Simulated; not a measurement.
# WO3: the cost of one run

Computed with an electronic-structure code (DFT LDA, scalar-relativistic, plane waves, PAW, unless a step's input says otherwise).

16 further runs of the same task are left out: 16 set aside as unsound or not needed.

**1. The structure to begin with**

The structure is cubic, space group Pm-3m (No. 221). The conventional cell has a = 3.777 Å, b = 3.777 Å, c = 3.777 Å, α = 90.00°, β = 90.00°, γ = 90.00°. W (site symmetry m-3m) has 6 O at 1.89 Å as nearest neighbours. O (site symmetry 4/mmm) has 2 W at 1.89 Å as nearest neighbours.

Structure file:

```cif
data_structure
_symmetry_space_group_name_H-M 'Pm-3m'
_symmetry_Int_Tables_number 221
_cell_length_a 3.7766
_cell_length_b 3.7766
_cell_length_c 3.7766
_cell_angle_alpha 90.000
_cell_angle_beta 90.000
_cell_angle_gamma 90.000
_cell_volume 53.86
loop_
_atom_site_label
_atom_site_type_symbol
_atom_site_symmetry_multiplicity
_atom_site_Wyckoff_symbol
_atom_site_fract_x
_atom_site_fract_y
_atom_site_fract_z
_atom_site_occupancy
W1 W 1 a 0.00000 0.00000 0.00000 1
O1 O 3 d 0.00000 0.00000 0.50000 1
```

It goes back to an entry of the Materials Project, which need not be the stable form.

It is the result of an earlier relaxation at this level (volume 13.47 Å³/atom; gap on the mesh: 0.57 eV).

**2. The scan**

The energy is mapped over volume and the cell's shape.

First coordinate, volume per atom: 7 values from 12.389 to 14.544 Å³. Second coordinate, length along [111] over the lengths across it, relative to the cubic cell: 7 values from 0.834 to 1.200.

Nothing else is relaxed (symmetry fixes all fractional coordinates). Energies count from the relaxed crystal. Points are written as (first, second).

**3. Grid point (12.389 Å³, 1.200)**

Input file input.yaml:

```yaml
crystal:
  lattice:
    - [3.6868972049, 0.229998963, 0.229998963]
    - [0.229998963, 3.6868972049, 0.229998963]
    - [0.229998963, 0.229998963, 3.6868972049]
  atoms:
    - { symbol: W, position: [0.0, 0.0, 0.0] }
    - { symbol: O, position: [0.0, 0.0, 0.5] }
    - { symbol: O, position: [0.0, 0.5, 0.0] }
    - { symbol: O, position: [0.5, 0.0, 0.0] }
basis:
  ecutwfc: 520.0
kpoints:
  mp_grid: { grid: [10, 10, 10] }
hamiltonian:
  xc: lda
  pseudopotentials: { kind: paw, paw: { folder: soft_1 } }
scf:
  occupations: { method: gaussian, width: 0.05 }
output:
  forces: true
  stress: true
  eigenvalues: true
  write_density: true
  write_potential: true
  elf: true
  volumetric_format: npy
```

Run with:

```console
$ dft run input.yaml --threads 1 --pin off --max-ram 2048MiB --backend cpu --events-out ev --progress --plain --runs-dir out
```

Q: Estimate wall time and peak memory on 1 thread of Arm Neoverse N1, shared host.

About 25 s, with a peak of 0.37 GiB.
